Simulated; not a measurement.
# WNH (singlet): wave-function methods side by side at a displaced geometry (v2), def2-SVP

One table from this session's results is given with a row withheld; the runs are named, their logs left out.

Method: def2-SVP, core rule «outside noble gas», up to 5 orbitals frozen; program: unnamed code, Gaussian basis.

The runs, in order: UHF; CCSD(T) on RHF; CCSD(T) on UHF; CISD; CCSDT(Q) on RHF; CCSDT(Q) on UHF.

12 further runs of the same task are left out: 3 that didn't finish, 9 set aside as unsound or not needed.

### What is computed

The geometry is a PBE0/def2-TZVP stationary point (not a proven minimum) with its atoms shifted at random (size 0.100 Å). No spin-orbit coupling is included. Elements past krypton take def2 core potentials.

3 atoms, charge 0, spin multiplicity 1.

Atoms are counted from 1 here; the program's logs count them from 0.

Bond lengths: W1–N2 1.680 Å, N2–H3 1.019 Å. Angles: W1–N2–H3 169.8°.

Coordinates:

| atom | x (Å) | y (Å) | z (Å) |
| --- | --- | --- | --- |
| W1 | 0.08438 | 0.00522 | 1.45346 |
| N2 | -0.08050 | 0.01360 | -0.21874 |
| H3 | -0.00388 | -0.01883 | -1.23472 |

Set-up of the first run:

in.yaml

```yaml
crystal:
  periodic: [false, false, false]
  atoms:
    - {symbol: W, position_ang: [0.084376, 0.005225, 1.453464]}
    - {symbol: N, position_ang: [-0.080498, 0.013599, -0.218742]}
    - {symbol: H, position_ang: [-0.003878, -0.018825, -1.234722]}
basis:
  gaussian: {orbitals: def2-SVP}
magnetization: {spin_polarized: true, initial_magnetization: 0}
hamiltonian: {xc: hf}
output: {orbitals: {seedname: orbitals}}
```

The run is started by

```bash
dft run in.yaml --threads 1 --pin off --events-out ev --progress --plain --max-ram 2393MiB
```

Among the steps run: UHF; CCSD(T) on RHF; CCSD(T) on UHF; CISD; CCSDT(Q) on RHF; CCSDT(Q) on UHF.

One of the session's tables, all rows but one given; the rest of the session is left out.

It belongs to the step «Misses and costs». 

```
   method  from RCCSDT(Q) (kJ/mol)
      RHF                   +920.4
      UHF                   +849.3
     RMP2                    +49.9
     UMP2                     -3.5
    RCCSD                    +57.2
    UCCSD                     -9.2
 RCCSD(T)                        ?
 UCCSD(T)                    -68.1
   RCCSDT                     +3.7
   UCCSDT                    -79.6
RCCSDT(Q)                        0
UCCSDT(Q)                    -83.8
```

Q: Estimate the row for RCCSD(T) from the others.

**Answer.** from RCCSDT(Q) (kJ/mol): +4.8. In the column «from RCCSDT(Q) (kJ/mol)» it lies between RCCSDT (+3.7) and RMP2 (+49.9).

Not comparable, so not listed: CISD (they don't share determinant, frozen orbitals or solution with the rows shown, or repeat one).

The program flags UCCSD(T), UCCSDT(Q) as in doubt (see the logs), so those rows may rest on another solution; read them beside their warnings.

To keep in mind: The determinant is far from a pure spin state, so its energy mixes those of several spin states (harmless only where they are near-degenerate, as at dissociation). The program flags UCCSD(T), UCCSDT(Q) as in doubt, so those rows may rest on another solution; read them beside their warnings. Warnings: restricted reference is unstable; spin contamination; large T1 diagnostic. Restricted and unrestricted rows rest on different reference determinants; where their highest levels disagree by more than a few hundredths of an eV, they describe different states and don't form one ladder. Warnings in the runs' records: large orbital response.

Cost: 6 timed runs behind this (inputs of 3 atoms) needed 2.6 s to 2.9 min of wall time each (median 17 s), on one thread of Arm Neoverse V2. Of these: CCSD(T)/def2-SVP (2 runs), 5 to 30 s each; CCSDT(Q)/def2-SVP (2 runs), 28 s to 2.9 min each. This isn't a like-for-like benchmark. The hosts were shared, so the times are rough. The program was a development build.
